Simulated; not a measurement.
# Rb2ZrO3: a trial structure relaxed, part 3 of 3

Where does Rb2ZrO3 go from the start given, ScCo3B2 type (P6/mmm, No. 191)?

DFT PBE, scalar-relativistic, plane waves, PAW. Earlier steps stand in the parts before.

**4. Relaxation repeated**

The input, input.yaml:

```yaml
crystal:
  lattice:
    - [6.6099362304, 0.0, 0.0]
    - [-3.3049681151, 5.7243726929, 0.0]
    - [0.0, 0.0, 3.4097258279]
  atoms:
    - { symbol: Rb, position: [0.3333333333, 0.6666666667, 0.0] }
    - { symbol: Rb, position: [0.6666666667, 0.3333333333, 0.0] }
    - { symbol: Zr, position: [0.0, 0.0, 0.0] }
    - { symbol: O, position: [0.5, 0.0, 0.5] }
    - { symbol: O, position: [0.5, 0.5, 0.5] }
    - { symbol: O, position: [0.0, 0.5, 0.5] }
basis:
  ecutwfc: 420
kpoints:
  mp_grid: { grid: [6, 6, 12] }
hamiltonian:
  xc: pbe
scf:
  occupations: { method: gaussian, width: 0.1 }
output:
  forces: true
  stress: true
  eigenvalues: true
relax:
  adjacent_minimum: "off"
  f_tol: 0.01
  max_steps: 80
  cell: { stress_tol: 0.05 }
```

Command:

```bash
> dft run input.yaml --threads 1 --pin off --max-ram 2560MiB --backend cpu --events-out ev --progress --plain --runs-dir out
```

The program printed, shortened:

```text
Warning: RAYON_NUM_THREADS=1 ignored (pool sized by the plan → 1); use --threads N
[...]
Pseudopotentials: kind: paw
Pseudopotential: Rb, paw, valence charge 9, recommended cutoff 420 eV (normal), Rb.paw
Pseudopotential: Zr, paw, valence charge 12, recommended cutoff 420 eV (normal), Zr.paw
Pseudopotential: O, paw, valence charge 6, recommended cutoff 420 eV (normal), O.paw
Functional definition: PBE
[...]
Crystal: 6 atoms, lattice volume = 129.016 Å³
[...]
  cell:  # Å, volume = 129.0163 Å³
    - [6.609936230387558, -5.7734975825317724e-11, 0.0]
    - [-3.304968115143779, 5.724372692939642, 0.0]
    - [0.0, 0.0, 3.4097258279]
  atoms:
    - { symbol: Rb, position: [0.3333333333333333, 0.6666666666666669, 0.0] }
    - { symbol: Rb, position: [0.666666666666667, 0.33333333333333337, 0.0] }
    - { symbol: Zr, position: [0.0, 0.0, 0.0] }
    - { symbol: O, position: [0.5000000000000001, 0.0, 0.5] }
    - { symbol: O, position: [0.5, 0.5000000000000001, 0.5] }
    - { symbol: O, position: [-5.551115123125783e-17, 0.5000000000000001, 0.5] }
```

Run time: 25 s. Hardware: 1 thread of Arm Neoverse V1, shared host; peak memory 0.46 GiB.

The steps of the relaxation:

| step | energy from step 1 (eV/cell) | largest force component (eV/Å) | pressure (GPa) | volume (Å³) |
| --- | --- | --- | --- | --- |
| 1 | 0.0000 | 0.0000 | 0.02 | 129.02 |
| 2 | 0.0000 | 0.0000 | 0.02 | 129.02 |

Step 1 is the start. Step 2 repeats the geometry before it on a plane-wave basis chosen anew for that cell, so its energy need not be comparable with the rows above.

|  | before | after | change |
| --- | --- | --- | --- |
| a (Å) | 6.610 | 6.610 | 0.0 % |
| b (Å) | 6.610 | 6.610 | 0.0 % |
| c (Å) | 3.410 | 3.410 | 0.0 % |
| volume (Å³/atom) | 21.50 | 21.50 | 0.0 % |
| shortest distance (Å) | 2.559 | 2.559 | 0.0 % |
| space group (0.01 Å) | P6/mmm | P6/mmm | same |

Forces and stress were held to the start's 24 operations: a distortion of lower symmetry was not tested.

**5. Results**

What follows sums up all 3 parts. Changes of volume or cell count from the first structure of part 1.

Formation energies count from the elements, computed with the same settings in runs not shown here.

| quantity | value |
| --- | --- |
| cell | a = 6.610 Å, b = 6.610 Å, c = 3.410 Å, α = 90.00°, β = 90.00°, γ = 120.00° |
| space group | P6/mmm (No. 191) |
| volume | 21.50 Å³/atom |
| gap on the mesh | none (metal) |
| formation energy from the elements | +0.609 eV/atom |

**Reading.** The space group stayed P6/mmm, and from the first guess the volume went from 19.42 to 21.50 Å³/atom. The formation energy of +0.61 eV/atom is positive, so the elements lie lower than this structure; another structure of the compound can lie lower.
